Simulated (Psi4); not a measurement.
**B3LYP/6-31G(d) (spherical functions) run of AlGeNH4O (SMILES [NH2][GeH]1[O][AlH]1)**

Aim: the energy change on altering one bond length of AlGeNH4O at B3LYP/6-31G* (spherical functions), from 2 runs. 

The results are computed with Psi4 1.11.

1 further run of the same task is left out (set aside as unsound or not needed). Runs told in other sessions of the task aren't counted.

## 1. The structure to begin with

The species is AlGeNH4O (8 atoms), meant as a singlet with charge 0. SMILES: `[NH2][GeH]1[O][AlH]1`. The shape is that of a PBE0-D4/def2-TZVP optimisation. This is one conformer, not always the lowest.

Bond lengths: N1–Ge2 1.822 Å, Ge2–O3 1.896 Å, Ge2–Al4 2.331 Å, O3–Al4 1.699 Å, N1–H5 1.009 Å, N1–H6 1.008 Å, Ge2–H7 1.543 Å, Al4–H8 1.577 Å. Some angles: N1–Ge2–O3 114.7°, N1–Ge2–Al4 126.9°, O3–Ge2–Al4 46.0°, Ge2–O3–Al4 80.7°, Ge2–Al4–O3 53.4°, N1–Ge2–H7 103.9°, O3–Ge2–H7 108.8°, Al4–Ge2–H7 128.4°, Ge2–N1–H5 116.8°, Ge2–N1–H6 117.5°.

## 2. Energy and forces at B3LYP/6-31G(d) (spherical functions)

File input.inp:

```
memory 2.2 GB

molecule mol {
  N     -1.89104893     2.51409164     0.97207512
  Ge     0.45183352     0.00018897     1.18466931
  O      2.22515251    -0.65384524    -1.85854564
  Al     0.81541682    -3.50903244    -1.45338836
  H     -1.25213253     4.30177255     1.15632342
  H     -3.17870831     2.40221985    -0.42726708
  H      2.33929197     0.96735080     3.18494441
  H      0.66461668    -6.13046052    -2.86406891
  units au
  symmetry c1
}

set basis 6-31G*
set puream true
set e_convergence 1e-09
set d_convergence 1e-08
set scf_type pk
set dft_radial_points 99
set dft_spherical_points 590

e_tot = gradient('b3lyp')
```

Launch:

```sh
$ psi4 input.inp input.out -n 1
```

input.out:

```text
[...]
  Running in c1 symmetry.
[...]
  Nuclear repulsion =  340.293350484483199
[...]
  Multiplicity = 1
[...]
  Nalpha       = 32
  Nbeta        = 32
[...]
    Number of basis functions: 86
[...]
   @RKS iter   1: -2449.87796561929144   -1.94635e+00   3.28344e-02 DIIS/ADIIS
[...]
   @RKS iter  14: -2451.59378279093471   -4.09273e-12   2.34520e-09 DIIS
[...]
    Orbital Energies [Eh]
    ---------------------
    Doubly Occupied:
       1A   -398.729932     2A    -56.052346     3A    -49.805470
       4A    -44.329947     5A    -44.328852     6A    -44.328488
       7A    -19.107117     8A    -14.308884     9A     -6.237409
      10A     -4.409877    11A     -4.407135    12A     -4.406222
      13A     -4.150928    14A     -2.706731    15A     -2.702536
      16A     -2.700247    17A     -1.215233    18A     -1.213522
      19A     -1.211068    20A     -1.209313    21A     -1.208286
      22A     -0.912198    23A     -0.836365    24A     -0.523514
      25A     -0.484416    26A     -0.410143    27A     -0.382781
      28A     -0.353962    29A     -0.334683    30A     -0.293655
      31A     -0.257786    32A     -0.219151
[...]
  @RKS Final Energy: -2451.59378279093471
   => Energetics <=
    Nuclear Repulsion Energy =            340.2933504844831987
    One-Electron Energy =               -4090.8871874237838711
    Two-Electron Energy =                1391.4645366254219425
    DFT Exchange-Correlation Energy =     -92.4644824770562508
    Empirical Dispersion Energy =           0.0000000000000000
    VV10 Nonlocal Energy =                  0.0000000000000000
    Total Energy =                      -2451.5937827909351654
[...]
 Multipole Moments:
 ------------------------------------------------------------------------------------
     Multipole            Electronic (a.u.)      Nuclear  (a.u.)        Total (a.u.)
 ------------------------------------------------------------------------------------
 L = 1.  Multiply by 2.5417464519 to convert [e a0] to [Debye]
 Dipole X            :          1.2693132           -1.7206821           -0.4513689
 Dipole Y            :         -0.9938385            0.7239704           -0.2698681
 Dipole Z            :          3.7456281           -3.7933523           -0.0477242
 Magnitude           :                                                    0.5280533
[...]
  -Total Gradient:
     Atom            X                  Y                   Z
    ------   -----------------  -----------------  -----------------
       1        0.004627046037    -0.002431889918    -0.004030347486
       2        0.002313815466     0.002875272724    -0.007678856040
       3       -0.009964467177    -0.007334773356     0.009496581377
       4        0.004548039099     0.011318457300     0.000266859794
       5       -0.002284937814    -0.004554327845    -0.000154881712
       6        0.003123067724     0.000880917076     0.003833550996
       7       -0.002274337749    -0.001759146884    -0.002510506370
       8       -0.000107941794     0.000978110340     0.000765037706
[...]
```

Wall time 27 s (1 thread of Intel Xeon Platinum 8375C at 2.90GHz (Ice Lake), shared host); peak memory 1.2 GiB.

## 3. The distorted shape: a single-point energy at B3LYP/6-31G(d) (spherical functions)

File algeh4no.in:

```
memory 2200 MB

molecule {
  0 1
  N
  Ge 1 R2
  O 2 R3 1 A3
  Al 3 R4 2 A4 1 D4
  H 1 R5 2 A5 3 D5
  H 1 R6 5 A6 2 D6
  H 2 R7 1 A7 6 D7
  H 4 R8 3 A8 2 D8

  R2 = 1.821938
  R3 = 1.895724
  A3 = 114.68919
  R4 = 1.698618
  A4 = 80.66373
  D4 = -118.38144
  R5 = 1.514
  A5 = 116.77169
  D5 = -82.86282
  R6 = 1.008043
  A6 = 110.63639
  D6 = -138.03045
  R7 = 1.542713
  A7 = 103.92794
  D7 = 170.9387
  R8 = 1.577325
  A8 = 138.13807
  D8 = 178.90689
  symmetry c1
  no_reorient
  no_com
}

set {
  puream               true
  e_convergence        1e-09
  d_convergence        1e-08
  scf_type             pk
  dft_radial_points    99
  dft_spherical_points 590
}

e_tot, wfn = energy("b3lyp/6-31G*", return_wfn=True)
oeprop(wfn, "DIPOLE", "MULLIKEN_CHARGES", "MAYER_INDICES")
```

Launch:

```sh
$ psi4 algeh4no.in algeh4no.out -n 1
```

algeh4no.out, cut to the lines that bear on the results:

```text
[...]
  Running in c1 symmetry.
[...]
  Nuclear repulsion =  337.797214982511036
[...]
  Multiplicity = 1
[...]
  Nalpha       = 32
  Nbeta        = 32
[...]
    Number of basis functions: 86
[...]
   @RKS iter   1: -2449.71323959849951   -1.97012e+00   3.30176e-02 ADIIS/DIIS
[...]
   @RKS iter  14: -2451.51376531394817   -2.27374e-12   2.10383e-09 DIIS
[...]
  @RKS Final Energy: -2451.51376531394817
   => Energetics <=
    Nuclear Repulsion Energy =            337.7972149825110364
    One-Electron Energy =               -4085.8853073984291768
    Two-Electron Energy =                1388.9249235792319723
    DFT Exchange-Correlation Energy =     -92.3505964772622860
    Empirical Dispersion Energy =           0.0000000000000000
    VV10 Nonlocal Energy =                  0.0000000000000000
    Total Energy =                      -2451.5137653139481699
[...]
 Multipole Moments:
 ------------------------------------------------------------------------------------
     Multipole            Electronic (a.u.)      Nuclear  (a.u.)        Total (a.u.)
 ------------------------------------------------------------------------------------
 L = 1.  Multiply by 2.5417464519 to convert [e a0] to [Debye]
 Dipole X            :          0.6848302           -1.2603394           -0.5755092
 Dipole Y            :          3.4820266           -3.4079055            0.0741212
 Dipole Z            :          2.1975470           -2.1579684            0.0395787
 Magnitude           :                                                    0.5816109
[...]
  Mulliken Charges: (a.u.)
   Center  Symbol    Alpha    Beta     Spin     Total
       1     N     3.82663  3.82663  0.00000 -0.65326
       2    GE    15.83916 15.83916  0.00000  0.32168
       3     O     4.29671  4.29671  0.00000 -0.59342
       4    AL     6.28254  6.28254  0.00000  0.43492
       5     H     0.40576  0.40576  0.00000  0.18847
       6     H     0.33683  0.33683  0.00000  0.32635
       7     H     0.48781  0.48781  0.00000  0.02439
       8     H     0.52456  0.52456  0.00000 -0.04912
   Total alpha = 32.00000, Total beta = 32.00000, Total charge =  0.00000
[...]
```

Run time: 17 s. Hardware: 1 thread of Intel Xeon Platinum 8375C at 2.90GHz (Ice Lake), shared host; peak memory 1.2 GiB.

## 4. What came out

Level: B3LYP/6-31G* (spherical functions).

| quantity | value |
| --- | --- |
| first shape: total energy | -2451.59378 Eh |
| first shape: dipole moment | 1.34 D |
| first shape: HOMO energy | -5.96 eV |
| first shape: LUMO energy | -1.36 eV |
| first shape: HOMO–LUMO gap | 4.60 eV |
| first shape: largest force on an atom | 0.802 eV/Å |
| distorted shape: total energy | -2451.51377 Eh |
| distorted shape: dipole moment | 1.48 D |
| distorted shape: HOMO energy | -6.04 eV |
| distorted shape: LUMO energy | -1.72 eV |
| distorted shape: HOMO–LUMO gap | 4.32 eV |
| energy change with the N1–H5 bond stretched from 1.009 to 1.514 Å | 2.177 eV |

What this shows: With the N1–H5 bond stretched from 1.009 to 1.514 Å the energy rises by 2.18 eV (50 kcal/mol). The first shape isn't relaxed at this level, so the change isn't measured from a minimum. The largest force (first shape) is 0.80 eV/Å: the shape isn't a stationary point for this species at this level. 
